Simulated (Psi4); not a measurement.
# B3LYP/def2-TZVP (density fitting with def2-universal-jkfit, core potential, sweep point 3) run of SbH3 (SMILES [H][Sb]([H])[H])

Aim: the vertical ionisation energy of SbH3 at B3LYP/def2-TZVP (density fitting with def2-universal-jkfit, core potential, sweep point 3), from 2 runs. The job is set up through a Python script.

The results are computed with Psi4 1.11.

2 further runs of the same task are left out: 2 set aside as unsound or not needed.

## 1. The molecule

The species is SbH3 (4 atoms), meant as a singlet with charge 0. SMILES: `[H][Sb]([H])[H]`. Geometry: a GFN2-xTB relaxation, a rough one for these elements and not checked as a minimum.

Bond lengths: Sb1–H2 1.686 Å, Sb1–H3 1.685 Å, Sb1–H4 1.686 Å. Angles: H2–Sb1–H3 88.9°, H2–Sb1–H4 88.6°, H3–Sb1–H4 88.8°.

## 2. A single-point energy at B3LYP/def2-TZVP (density fitting with def2-universal-jkfit, core potential, sweep point 3)

job.py reads:

```python
import psi4

psi4.set_memory(1600000000)
psi4.set_num_threads(1)
psi4.set_output_file('psi4.out', False)

geom = psi4.geometry("""
0 1
Sb    -0.005390     0.006960     0.745310
H      1.362810    -0.030960    -0.238400
H     -0.656650     1.191140    -0.261420
H     -0.700770    -1.167140    -0.245490
symmetry c1
""")

psi4.set_options(dict(basis='def2-TZVP', puream=True, scf_type='df', dft_radial_points=99, dft_spherical_points=590, df_basis_scf='def2-universal-jkfit'))

E, wfn = psi4.energy("b3lyp", molecule=geom, return_wfn=True)
print(f'b3lyp energy: {E:.10f} Eh')
for k, v in sorted(psi4.core.scalar_variables().items()):
    print(f'{k:45s} {v:18.10f}')
```

Started as:

```
python job.py
```

psi4.out:

```text
[...]
    !!!  WARNING: ECP capability is in beta. Please check occupations closely.  !!!
[...]
  Running in c1 symmetry.
[...]
  Nuclear repulsion =   22.333711328745839
[...]
  Multiplicity = 1
[...]
  Nalpha       = 13
  Nbeta        = 13
[...]
    Number of basis functions: 68
[...]
   @DF-RKS iter   1:  -241.84088928848496   -1.31460e+00   1.13804e-02 DIIS/ADIIS
[...]
   @DF-RKS iter   7:  -242.11711541002438   -7.70322e-08   4.37162e-07 DIIS
[...]
    Orbital Energies [Eh]
    ---------------------
    Doubly Occupied:
       1A     -5.710480     2A     -3.938211     3A     -3.938202
       4A     -3.933196     5A     -1.296434     6A     -1.296432
       7A     -1.292005     8A     -1.292000     9A     -1.288853
      10A     -0.586711    11A     -0.342791    12A     -0.342306
      13A     -0.275341
[...]
  @DF-RKS Final Energy:  -242.11711541002438
   => Energetics <=
    Nuclear Repulsion Energy =             22.3337113287458386
    One-Electron Energy =                -466.0877678532248183
    Two-Electron Energy =                 218.3059897643255454
    DFT Exchange-Correlation Energy =     -16.6690486498709518
    Empirical Dispersion Energy =           0.0000000000000000
    VV10 Nonlocal Energy =                  0.0000000000000000
    Total Energy =                       -242.1171154100243825
[...]
 Multipole Moments:
 ------------------------------------------------------------------------------------
     Multipole            Electronic (a.u.)      Nuclear  (a.u.)        Total (a.u.)
 ------------------------------------------------------------------------------------
 L = 1.  Multiply by 2.5417464519 to convert [e a0] to [Debye]
 Dipole X            :         -0.0333912            0.0321278           -0.0012634
 Dipole Y            :          0.0446618           -0.0414860            0.0031758
 Dipole Z            :          4.6317716           -4.4425198            0.1892518
 Magnitude           :                                                    0.1892826
[...]
```

Standard output:

```text
b3lyp energy: -242.1171154100 Eh
CURRENT ENERGY                                   -242.1171154100
CURRENT REFERENCE ENERGY                         -242.1171154100
DD SOLVATION ENERGY                                 0.0000000000
DFT FUNCTIONAL TOTAL ENERGY                      -242.1171154100
DFT TOTAL ENERGY                                 -242.1171154100
DFT VV10 ENERGY                                     0.0000000000
DFT XC ENERGY                                     -16.6690486499
GRID ELECTRONS ALPHA                               12.9999999153
GRID ELECTRONS BETA                                12.9999999153
GRID ELECTRONS TOTAL                               25.9999998305
NUCLEAR REPULSION ENERGY                           22.3337113287
ONE-ELECTRON ENERGY                              -466.0877678532
PCM POLARIZATION ENERGY                             0.0000000000
PE ENERGY                                           0.0000000000
SCF ITERATION ENERGY                             -242.1171154100
SCF ITERATIONS                                      7.0000000000
SCF TOTAL ENERGY                                 -242.1171154100
TWO-ELECTRON ENERGY                               218.3059897643
XC GRID RADIAL POINTS                              99.0000000000
XC GRID SPHERICAL POINTS                          590.0000000000
XC GRID TOTAL POINTS                           223230.0000000000
```

Run time: 6.9 s. Hardware: 1 thread of Intel Xeon Platinum 8375C at 2.90GHz (Ice Lake), shared host; peak memory 0.63 GiB.

## 3. The doublet cation

calc.py reads:

```python
import psi4

psi4.set_memory(1600000000)
psi4.set_num_threads(1)
psi4.core.set_output_file('psi4.out', False)

geom = psi4.geometry("""
1 2
Sb    -0.005390     0.006960     0.745310
H      1.362810    -0.030960    -0.238400
H     -0.656650     1.191140    -0.261420
H     -0.700770    -1.167140    -0.245490
symmetry c1
""")

psi4.set_options({
    'basis': 'def2-TZVP',
    'reference': 'uks',
    'puream': True,
    'scf_type': 'df',
    'dft_radial_points': 99,
    'dft_spherical_points': 590,
    'df_basis_scf': 'def2-universal-jkfit',
    'maxiter': 150,
})

E = psi4.energy("B3LYP")
print(f'total energy {E:.8f} hartree = {E * 27.211386:.5f} eV')
```

Started as:

```
python calc.py
```

psi4.out:

```text
[...]
    !!!  WARNING: ECP capability is in beta. Please check occupations closely.  !!!
[...]
  Running in c1 symmetry.
[...]
  Nuclear repulsion =   22.333711328745839
[...]
  Multiplicity = 2
[...]
  Nalpha       = 13
  Nbeta        = 12
[...]
    Number of basis functions: 68
[...]
   @DF-UKS iter   1:  -241.60082476890653   -1.07453e+00   9.23282e-03 ADIIS/DIIS
[...]
   @DF-UKS iter   8:  -241.74441762903905   -1.01130e-07   4.35417e-07 DIIS
[...]
   @S^2 Observed:                7.521506041E-01
[...]
    Orbital Energies [Eh]
    ---------------------
    Alpha Occupied:
       1A     -6.015493     2A     -4.245215     3A     -4.239428
       4A     -4.239421     5A     -1.600691     6A     -1.600659
       7A     -1.599406     8A     -1.593620     9A     -1.593602
      10A     -0.870279    11A     -0.607189    12A     -0.606573
      13A     -0.571680
    Alpha Virtual:
      14A     -0.259623    15A     -0.259243    16A     -0.186942
      17A     -0.083632    18A     -0.075222    19A     -0.075133
      20A     -0.072410    21A     -0.067707    22A     -0.067673
      23A      0.061921    24A      0.092224    25A      0.092263
[...]
  @DF-UKS Final Energy:  -241.74441762903905
   => Energetics <=
    Nuclear Repulsion Energy =             22.3337113287458386
    One-Electron Energy =                -458.4622902976919363
    Two-Electron Energy =                 210.8260028555727388
    DFT Exchange-Correlation Energy =     -16.4418415156656863
    Empirical Dispersion Energy =           0.0000000000000000
    VV10 Nonlocal Energy =                  0.0000000000000000
    Total Energy =                       -241.7444176290390487
[...]
 Multipole Moments:
 ------------------------------------------------------------------------------------
     Multipole            Electronic (a.u.)      Nuclear  (a.u.)        Total (a.u.)
 ------------------------------------------------------------------------------------
 L = 1.  Multiply by 2.5417464519 to convert [e a0] to [Debye]
 Dipole X            :         -0.0321805            0.0321278           -0.0000527
 Dipole Y            :          0.0424805           -0.0414860            0.0009945
 Dipole Z            :          4.4471443           -4.4425198            0.0046245
 Magnitude           :                                                    0.0047305
[...]
```

Standard output:

```text
total energy -241.74441763 hartree = -6578.20066 eV
```

It took 10 s on 1 thread of Intel Xeon Platinum 8375C at 2.90GHz (Ice Lake), shared host; peak memory 0.62 GiB.

## 4. What came out

Level: B3LYP/def2-TZVP (density fitting with def2-universal-jkfit, core potential, sweep point 3).

```
                                          quantity          value
                        singlet SbH3: total energy  -242.11712 Eh
                       singlet SbH3: dipole moment         0.48 D
                         singlet SbH3: HOMO energy       -7.49 eV
                         singlet SbH3: LUMO energy       -0.36 eV
                       singlet SbH3: HOMO–LUMO gap        7.13 eV
                      doublet cation: total energy  -241.74442 Eh
doublet cation: HOMO energy (highest over α and β)      -15.56 eV
 doublet cation: LUMO energy (lowest over α and β)      -12.83 eV
                              doublet cation: ⟨S²⟩          0.752
vertical ionisation energy (to the doublet cation)      10.142 eV
```

What this shows: Removing an electron at fixed nuclei costs 10.14 eV (979 kJ/mol). The negative HOMO energy of the first species, 7.49 eV, lies 2.65 eV below that difference.
